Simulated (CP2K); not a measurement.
# C2H5ClSi (SMILES ClC1C[SiH2]1) at revPBE-D3(BJ)/TZV2P-MOLOPT-PBE-GTH (core potential)

Aim: the energy change on altering one bond length of C2H5ClSi at revPBE-D3(BJ)/TZV2P-MOLOPT-PBE-GTH (core potential), from 2 runs. 

Program for the calculation: CP2K 2026.2.

## Step 1: The system as given

The species is C2H5ClSi (9 atoms), meant as a singlet with charge 0. SMILES: `ClC1C[SiH2]1`. The shape is that of a PBE0-D4/def2-TZVP optimisation.

Bond lengths: Cl1–C2 1.761 Å, C2–C3 1.532 Å, C2–Si4 1.855 Å, C3–Si4 1.853 Å, C2–H5 1.084 Å, C3–H6 1.086 Å, C3–H7 1.085 Å, Si4–H8 1.475 Å, Si4–H9 1.478 Å. Some angles: Cl1–C2–C3 117.2°, Cl1–C2–Si4 122.4°, C3–C2–Si4 65.5°, C2–C3–Si4 65.7°, C2–Si4–C3 48.8°, Cl1–C2–H5 110.3°, C3–C2–H5 115.4°, Si4–C2–H5 119.3°, C2–C3–H6 115.0°, C2–C3–H7 116.2°.

## Step 2: A single-point energy at revPBE-D3(BJ)/TZV2P-MOLOPT-PBE-GTH (core potential)

Input file qs.inp:

```
&GLOBAL
 PROJECT qs
 RUN_TYPE ENERGY
 PRINT_LEVEL MEDIUM
&END GLOBAL
&FORCE_EVAL
 METHOD Quickstep
 &DFT
  BASIS_SET_FILE_NAME BASIS_MOLOPT_UZH
  POTENTIAL_FILE_NAME POTENTIAL_UZH
  &QS
   METHOD GPW
   EPS_DEFAULT 1.0E-10
  &END QS
  &MGRID
   CUTOFF 400
   REL_CUTOFF 50
   NGRIDS 4
  &END MGRID
  &POISSON
   PERIODIC NONE
   POISSON_SOLVER MULTIPOLE
  &END POISSON
  &SCF
   SCF_GUESS ATOMIC
   EPS_SCF 1.0E-06
   MAX_SCF 100
   ADDED_MOS 10
   &DIAGONALIZATION
    ALGORITHM STANDARD
   &END DIAGONALIZATION
   &MIXING
    METHOD BROYDEN_MIXING
    ALPHA 0.3
    NBUFFER 8
   &END MIXING
  &END SCF
  &XC
   &XC_FUNCTIONAL
    &PBE
     PARAMETRIZATION REVPBE
    &END PBE
   &END XC_FUNCTIONAL
   &VDW_POTENTIAL
    POTENTIAL_TYPE PAIR_POTENTIAL
    &PAIR_POTENTIAL
     TYPE DFTD3(BJ)
     PARAMETER_FILE_NAME dftd3.dat
     REFERENCE_FUNCTIONAL revPBE
     R_CUTOFF 15
    &END PAIR_POTENTIAL
   &END VDW_POTENTIAL
  &END XC
  &PRINT
   &MOMENTS
    PERIODIC F
    REFERENCE COM
    MAX_MOMENT 1
   &END MOMENTS
   &MO ON
    ENERGIES T
    OCCUPATION_NUMBERS T
    NDIGITS 6
    &EACH
     QS_SCF 0
    &END EACH
    ADD_LAST NUMERIC
   &END MO
   &HIRSHFELD OFF
   &END HIRSHFELD
  &END PRINT
 &END DFT
 &SUBSYS
  &CELL
   ABC 9.7 10.4 11.4
   PERIODIC NONE
  &END CELL
  &COORD
   UNIT bohr
   Cl    -1.1531109    -0.7872599    -4.2600096
   C     -0.8363928     0.7058127    -1.3037221
   C      1.7582012     0.5765554    -0.0270231
   Si    -0.7889607    -1.0867815     1.7081234
   H     -1.6999976     2.5636025    -1.3502093
   H      3.1356226    -0.6090587    -0.9792561
   H      2.5430044     2.3600790     0.6124602
   H     -0.8556680    -3.8703481     1.5849133
   H     -1.9348906     0.0600933     3.9822199
  &END COORD
  &TOPOLOGY
   &CENTER_COORDINATES
   &END CENTER_COORDINATES
  &END TOPOLOGY
  &KIND Cl
   BASIS_SET TZV2P-MOLOPT-PBE-GTH-q7
   POTENTIAL GTH-PBE-q7
  &END KIND
  &KIND C
   BASIS_SET TZV2P-MOLOPT-PBE-GTH-q4
   POTENTIAL GTH-PBE-q4
  &END KIND
  &KIND Si
   BASIS_SET TZV2P-MOLOPT-PBE-GTH-q4
   POTENTIAL GTH-PBE-q4
  &END KIND
  &KIND H
   BASIS_SET TZV2P-MOLOPT-PBE-GTH-q1
   POTENTIAL GTH-PBE-q1
  &END KIND
 &END SUBSYS
&END FORCE_EVAL
```

Command:

```console
$ OMP_NUM_THREADS=1 cp2k.psmp qs.inp > qs.out
```

Output:

```text
CP2K| version string:                                       CP2K version 2026.2
[...]
 GLOBAL| Method name                                                        CP2K
[...]
 GLOBAL| Run type                                                         ENERGY
[...]
 DFT| Spin restricted Kohn-Sham (RKS) calculation                            RKS
 DFT| Multiplicity                                                             1
[...]
 DFT| Charge                                                                   0
[...]
 FUNCTIONAL| PBE:
[...]
 QS| Method:                                                                 GPW
[...]
 QS| Density cutoff [a.u.]:                                                200.0
[...]
 QS| Relative density cutoff [a.u.]:                                        25.0
[...]
                             - Atoms:                                          9
[...]
                             - Spherical basis functions:                    186
[...]
 Number of electrons:                                                         24
[...]
     1 NoMix/Diag. 0.30E+00    1.3     0.76877374       -32.9814498440 -3.30E+01
[...]
    23 Broy./Diag. 0.30E+00    1.6     0.00000048       -33.2663742837  8.45E-08
  *** SCF run converged in    23 steps ***
[...]
  Overlap energy of the core charge distribution:               0.00000113651166
  Self energy of the core charge distribution:                -77.65502286503347
  Core Hamiltonian energy:                                     20.78427796022468
  Hartree energy:                                              33.05935147795186
  Exchange-correlation energy:                                 -9.43595198384481
  Dispersion energy:                                           -0.01903000948701
  Total energy:                                               -33.26637428367709
[...]
                     Mulliken Population Analysis
 #  Atom  Element  Kind  Atomic population                           Net charge
       1     Cl       1          7.331234                             -0.331234
       2     C        2          3.837519                              0.162481
       3     C        2          4.045744                             -0.045744
       4     Si       3          3.652073                              0.347927
       5     H        4          0.993523                              0.006477
       6     H        4          0.988061                              0.011939
       7     H        4          1.004126                             -0.004126
       8     H        4          1.068309                             -0.068309
       9     H        4          1.079411                             -0.079411
 # Total charge                             24.000000                 -0.000000
[...]
  Dipole moment [Debye]
    X=  0.4483025E+00 Y=  0.6606994E+00 Z=  0.1739876E+01  Total=      1.9143319
 ENERGY| Total FORCE_EVAL ( QS ) energy [hartree]            -33.266374283677088
[...]
```

Wall time 37 s (1 thread of Arm Neoverse V2, shared host); peak memory 1.6 GiB.

## Step 3: The distorted shape at the same level

Input file molecule.inp:

```
&FORCE_EVAL
 METHOD QS
 &DFT
  BASIS_SET_FILE_NAME BASIS_MOLOPT_UZH
  POTENTIAL_FILE_NAME POTENTIAL_UZH
  &QS
   METHOD GPW
   EPS_DEFAULT 1.0E-10
  &END QS
  ! plane-wave cutoff in Ry
  &MGRID
   CUTOFF 400
   REL_CUTOFF 50
   NGRIDS 4
  &END MGRID
  &POISSON
   PERIODIC NONE
   POISSON_SOLVER MULTIPOLE
  &END POISSON
  ! SCF settings
  &SCF
   SCF_GUESS ATOMIC
   EPS_SCF 1.0E-06
   MAX_SCF 30
   &OT
    MINIMIZER CG
    PRECONDITIONER FULL_ALL
   &END OT
   &OUTER_SCF
    EPS_SCF 1.0E-06
    MAX_SCF 10
   &END OUTER_SCF
  &END SCF
  ! exchange and correlation
  &XC
   &XC_FUNCTIONAL
    &PBE
     PARAMETRIZATION REVPBE
    &END PBE
   &END XC_FUNCTIONAL
   &VDW_POTENTIAL
    POTENTIAL_TYPE PAIR_POTENTIAL
    &PAIR_POTENTIAL
     TYPE DFTD3(BJ)
     PARAMETER_FILE_NAME dftd3.dat
     REFERENCE_FUNCTIONAL revPBE
     R_CUTOFF 15
    &END PAIR_POTENTIAL
   &END VDW_POTENTIAL
  &END XC
  ! extra output
  &PRINT
   &MOMENTS
    PERIODIC F
    REFERENCE COM
    MAX_MOMENT 1
   &END MOMENTS
   &MO_CUBES
    NLUMO 1
    NHOMO -1
    WRITE_CUBE F
   &END MO_CUBES
   &HIRSHFELD OFF
   &END HIRSHFELD
  &END PRINT
 &END DFT
 &SUBSYS
  &CELL
   ABC 9.7 10.7 11.4
   PERIODIC NONE
  &END CELL
  &COORD
   SCALED T
   Cl   0.40499933   0.47959799   0.30870175
   C    0.42227768   0.55343911   0.44592982
   C    0.56382407   0.54704659   0.50519298
   Si   0.42486531   0.46478491   0.58573684
   H    0.36103160   0.67287864   0.44312465
   H    0.63896840   0.48841107   0.46099123
   H    0.60663851   0.63525220   0.53487719
   H    0.42122613   0.32712136   0.58001754
   H    0.36234985   0.52150453   0.69129825
  &END COORD
  &KIND Cl
   BASIS_SET TZV2P-MOLOPT-PBE-GTH-q7
   POTENTIAL GTH-PBE-q7
  &END KIND
  &KIND C
   BASIS_SET TZV2P-MOLOPT-PBE-GTH-q4
   POTENTIAL GTH-PBE-q4
  &END KIND
  &KIND Si
   BASIS_SET TZV2P-MOLOPT-PBE-GTH-q4
   POTENTIAL GTH-PBE-q4
  &END KIND
  &KIND H
   BASIS_SET TZV2P-MOLOPT-PBE-GTH-q1
   POTENTIAL GTH-PBE-q1
  &END KIND
 &END SUBSYS
&END FORCE_EVAL

&GLOBAL
 PROJECT_NAME molecule
 RUN_TYPE ENERGY
 PRINT_LEVEL MEDIUM
&END GLOBAL
```

Command:

```console
$ OMP_NUM_THREADS=1 cp2k.psmp -i molecule.inp > molecule.out 2>&1
```

Output, cut to the lines that bear on the results:

```text
CP2K| version string:                                       CP2K version 2026.2
[...]
 GLOBAL| Method name                                                        CP2K
[...]
 GLOBAL| Run type                                                         ENERGY
[...]
 DFT| Spin restricted Kohn-Sham (RKS) calculation                            RKS
 DFT| Multiplicity                                                             1
[...]
 DFT| Charge                                                                   0
[...]
 FUNCTIONAL| PBE:
[...]
 QS| Method:                                                                 GPW
[...]
 QS| Density cutoff [a.u.]:                                                200.0
[...]
 QS| Relative density cutoff [a.u.]:                                        25.0
[...]
                             - Atoms:                                          9
[...]
                             - Spherical basis functions:                    186
[...]
 Number of electrons:                                                         24
[...]
     1 OT CG       0.15E+00    1.4     0.10432140       -31.7148058409 -3.17E+01
[...]
    18 OT CG       0.73E-01    1.5     0.00000073       -33.2325875736 -1.93E-10
  *** SCF run converged in    18 steps ***
[...]
  Overlap energy of the core charge distribution:               0.00000076284539
  Self energy of the core charge distribution:                -77.65502286503347
  Core Hamiltonian energy:                                     20.54686002550593
  Hartree energy:                                              33.24262790050298
  Exchange-correlation energy:                                 -9.34742553658657
  Dispersion energy:                                           -0.01962786081669
  Total energy:                                               -33.23258757358244
[...]
                     Mulliken Population Analysis
 #  Atom  Element  Kind  Atomic population                           Net charge
       1     Cl       1          7.312852                             -0.312852
       2     C        2          3.847039                              0.152961
       3     C        2          4.088922                             -0.088922
[...]
  Dipole moment [Debye]
    X=  0.5633641E+00 Y=  0.4271362E+00 Z=  0.1723710E+01  Total=      1.8630626
[...]
 HOMO - LUMO gap [eV] :    4.689078
 ENERGY| Total FORCE_EVAL ( QS ) energy [hartree]            -33.232587573582435
[...]
```

Wall time 44 s (1 thread of Arm Neoverse V2, shared host); peak memory 0.94 GiB.

## Step 4: Summary of results

At revPBE-D3(BJ)/TZV2P-MOLOPT-PBE-GTH (core potential):

| quantity | value |
| --- | --- |
| first shape: total energy | -33.26637 Eh |
| first shape: dipole moment | 1.91 D |
| first shape: HOMO energy | -5.79 eV |
| first shape: LUMO energy | -0.97 eV |
| first shape: HOMO–LUMO gap | 4.82 eV |
| first shape: dispersion energy | -49.96 kJ/mol |
| distorted shape: total energy | -33.23259 Eh |
| distorted shape: dipole moment | 1.86 D |
| distorted shape: HOMO energy | -5.79 eV |
| distorted shape: LUMO energy | -1.11 eV |
| distorted shape: HOMO–LUMO gap | 4.69 eV |
| distorted shape: dispersion energy | -51.53 kJ/mol |
| energy change with the C2–H5 bond stretched from 1.084 to 1.410 Å | 0.919 eV |

**Reading.** With the C2–H5 bond stretched from 1.084 to 1.410 Å the energy rises by 0.92 eV (21.2 kcal/mol). The first shape isn't relaxed at this level, so the change isn't measured from a minimum.
